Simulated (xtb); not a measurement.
# C12H10N2NbO2 (NbCp2(NCO)2): GFN2-xTB

We compute a structure relaxation of C12H10N2NbO2 (NbCp2(NCO)2). 

The results are computed with xtb 6.7.1.

## (1) The system as given

C12H10N2NbO2: 27 atoms, total charge 0, spin state doublet. As SMILES, `O=C=[N][Nb+2]12345678([N]=C=O)(<-[cH]9[cH]->1[cH]->2[cH-]->3[cH]->49)<-[cH]1[cH]->5[cH]->6[cH-]->7[cH]->81`. All atoms were displaced at random from a relaxed shape. The run starts from this shape.

Some bond lengths: Nb1–C2 2.365 Å, Nb1–C3 2.337 Å, C2–C3 1.361 Å, Nb1–C4 2.491 Å, C3–C4 1.507 Å, Nb1–C5 2.556 Å, C4–C5 1.466 Å, Nb1–C6 2.403 Å, C2–C6 1.382 Å, C5–C6 1.420 Å, Nb1–C12 2.522 Å, Nb1–C13 2.521 Å, C12–C13 1.349 Å, Nb1–C14 2.500 Å, C13–C14 1.601 Å, C14–C15 1.380 Å. Some angles: Nb1–C2–C3 72.0°, Nb1–C2–C6 74.7°, C3–C2–C6 109.5°, C2–Nb1–C3 33.6°, C2–Nb1–C4 57.3°, C2–Nb1–C5 55.7°, C2–Nb1–C6 33.7°, C2–Nb1–C12 78.1°, C2–Nb1–C13 105.9°, C2–Nb1–C14 131.9°.

## (2) A structure relaxation at GFN2-xTB

xtb.inp

```
$chrg 0
$spin 1
$opt
   hessian=lindh
$end
```

mol.coord

```
$coord
      0.231699320140     -0.090366703280      0.083790456366  nb
     -3.315656766485      0.185117571168      2.789197965425  c
     -1.738510240133      2.137431425042      3.349029329846  c
      0.584000961554      1.096249022157      4.626106244868  c
      0.170755652621     -1.642039721471      4.656587527258  c
     -2.158010542539     -2.074692517704      3.397444113158  c
     -5.100049556924      0.517501499229      2.122351410567  h
     -2.040280604975      4.205831154751      3.477549603581  h
      2.058969996347      1.969019032815      5.622577727644  h
      1.337189103046     -2.893473052982      5.424137587297  h
     -3.088946323313     -4.035963673408      3.192125369718  h
     -3.357287433010     -1.054788430982     -2.899293409446  c
     -1.318669787025     -2.226380833728     -3.882215555909  c
      0.619036483905     -0.023848343693     -4.623725189951  c
     -0.703620625243      2.180441591638     -4.190429886835  c
     -3.105802680345      1.730913541112     -3.060109102651  c
     -5.098235419844     -1.912572913472     -2.370510245253  h
     -0.815057774812     -4.041387187386     -4.450928633115  h
      2.252251184374     -0.356723600546     -5.773888098443  h
     -0.031520631759      4.067956736698     -4.588255030591  h
     -4.594226565145      3.085828275208     -2.544837480250  h
      3.354188282166      2.247281204666     -0.063589284094  n
      5.070418651290      3.691107552925     -0.015382370654  c
      6.906589937544      5.226906871670      0.169565125163  o
      2.978586317635     -2.853316372834      0.000793684972  n
      4.810430131064     -4.179582858880      0.008881712786  c
      6.339672100156     -5.553413751483      0.072622174969  o
$end
```

Started as:

```
xtb mol.coord -I xtb.inp -o tight --gfn 2 -P 1 | tee mol.out
```

Log:

```text
* xtb version 6.7.1
[...]
          :  # basis functions                  84          :
[...]
          :  # electrons                        85          :
[...]
          :  Hamiltonian                  GFN2-xTB          :
[...]
          :  net charge                          0          :
          :  unpaired electrons                  1          :
[...]
   *** convergence criteria satisfied after 32 iterations ***
[...]
   *** GEOMETRY OPTIMIZATION CONVERGED AFTER 26 ITERATIONS ***
[...]
   *** convergence criteria satisfied after 3 iterations ***
[...]
         ::                     SUMMARY                     ::
         :::::::::::::::::::::::::::::::::::::::::::::::::::::
         :: total energy             -46.621139388935 Eh    ::
         :: gradient norm              0.000137104658 Eh/a0 ::
         :: HOMO-LUMO gap              0.719878005960 eV    ::
         ::.................................................::
         :: SCC energy               -47.357872176465 Eh    ::
         :: -> isotropic ES            0.069355952147 Eh    ::
         :: -> anisotropic ES          0.010556121633 Eh    ::
         :: -> anisotropic XC          0.021981000657 Eh    ::
         :: -> dispersion             -0.028921216461 Eh    ::
         :: repulsion energy           0.736732787531 Eh    ::
         :: add. restraining           0.000000000000 Eh    ::
         :: total charge              -0.000000000018 e     ::
         :::::::::::::::::::::::::::::::::::::::::::::::::::::
[...]
        43        1.0000           -0.3196730              -8.6987 (HOMO)
        44        0.0000           -0.2932180              -7.9789 (LUMO)
[...]
     #   Z          covCN         q      C6AA      α(0)
     1  41 nb       8.781     0.410   172.455    20.384
     2   6 c        3.791    -0.057    21.604     6.619
     3   6 c        3.758    -0.054    21.596     6.625
     4   6 c        3.654    -0.038    21.561     6.667
     5   6 c        3.633    -0.036    21.617     6.692
     6   6 c        3.743    -0.055    21.631     6.635
     7   1 h        0.925     0.052     2.298     2.371
     8   1 h        0.925     0.064     2.158     2.297
     9   1 h        0.925     0.071     2.078     2.254
    10   1 h        0.925     0.070     2.086     2.259
    11   1 h        0.925     0.060     2.196     2.317
    12   6 c        3.713    -0.052    21.634     6.646
    13   6 c        3.748    -0.045    21.445     6.605
    14   6 c        3.773    -0.044    21.392     6.591
[...]
     #   Z sym  total        # sym  WBO       # sym  WBO       # sym  WBO
 ---------------------------------------------------------------------------
     1  41 nb   5.335 --    25 n    0.849    22 n    0.848    14 c    0.389
                             3 c    0.314     2 c    0.308    13 c    0.304
                             4 c    0.303     6 c    0.299    15 c    0.296
                             5 c    0.288    12 c    0.258    16 c    0.249
     2   6 c    3.983 --     3 c    1.271     6 c    1.269     7 h    0.936
                             1 nb   0.308
     3   6 c    3.985 --     2 c    1.271     4 c    1.264     8 h    0.932
                             1 nb   0.314
     4   6 c    3.988 --     5 c    1.309     3 c    1.264     9 h    0.936
                             1 nb   0.303
     5   6 c    3.987 --     4 c    1.309     6 c    1.282    10 h    0.937
                             1 nb   0.288
     6   6 c    3.984 --     5 c    1.282     2 c    1.269    11 h    0.935
[...]
molecular dipole:
                 x           y           z       tot (Debye)
 q only:       -2.679       0.115      -0.088
   full:       -3.440       0.160      -0.078       8.756
molecular quadrupole (traceless):
[...]
          | TOTAL ENERGY              -46.621139388935 Eh   |
          | GRADIENT NORM               0.000137104658 Eh/α |
          | HOMO-LUMO GAP               0.719878005960 eV   |
           -------------------------------------------------
[...]
```

Standard error:

```text
normal termination of xtb
```

It took 5.4 s on 1 thread of Intel Xeon at 2.50GHz (Skylake/Cascade Lake), shared host.

Step by step:

```tsv
step	energy from the first frame kept (eV)
0	0.0000
2	-2.0693
4	-2.1109
6	-2.1210
8	-2.1544
10	-2.1595
12	-2.1606
14	-2.1609
16	-2.1611
18	-2.1613
20	-2.1613
22	-2.1614
24	-2.1614
25	-2.1614
```

After the run. Some bond lengths: Nb1–C2 2.394 Å, Nb1–C3 2.440 Å, C2–C3 1.417 Å, C3–C4 1.418 Å, C4–C5 1.408 Å, Nb1–C6 2.467 Å, C2–C6 1.417 Å, C5–C6 1.414 Å, Nb1–C12 2.516 Å, Nb1–C13 2.457 Å, C12–C13 1.407 Å, Nb1–C14 2.429 Å, C13–C14 1.423 Å, Nb1–C15 2.493 Å, C14–C15 1.422 Å, Nb1–C16 2.537 Å. Some angles: Nb1–C2–C3 74.8°, Nb1–C2–C6 75.9°, C3–C2–C6 108.2°, C2–Nb1–C3 34.1°, C2–Nb1–C6 33.9°, C2–Nb1–C12 76.5°, C2–Nb1–C13 106.7°, C2–Nb1–C14 129.6°, C2–Nb1–C15 107.8°, C2–Nb1–C16 77.4°.

## (3) Outcome

At GFN2-xTB:

```
                      quantity          value
       total energy at the end   -46.62114 Eh
                 dipole moment         8.76 D
   HOMO energy (partly filled)       -8.70 eV
                   LUMO energy       -7.98 eV
             dispersion energy  -75.93 kJ/mol
mean polarisability (D4 model)    153.3 bohr³
```

At the final geometry: Some bond lengths: Nb1–C2 2.394 Å, Nb1–C3 2.440 Å, C2–C3 1.417 Å, C3–C4 1.418 Å, C4–C5 1.408 Å, Nb1–C6 2.467 Å, C2–C6 1.417 Å, C5–C6 1.414 Å, Nb1–C12 2.516 Å, Nb1–C13 2.457 Å, C12–C13 1.407 Å, Nb1–C14 2.429 Å, C13–C14 1.423 Å, Nb1–C15 2.493 Å, C14–C15 1.422 Å, Nb1–C16 2.537 Å. Some angles: Nb1–C2–C3 74.8°, Nb1–C2–C6 75.9°, C3–C2–C6 108.2°, C2–Nb1–C3 34.1°, C2–Nb1–C6 33.9°, C2–Nb1–C12 76.5°, C2–Nb1–C13 106.7°, C2–Nb1–C14 129.6°, C2–Nb1–C15 107.8°, C2–Nb1–C16 77.4°. The optimisation took 26 steps and changed the energy by -2.161 eV. Mulliken charges run from -0.31 on O24 to +0.41 on Nb1.
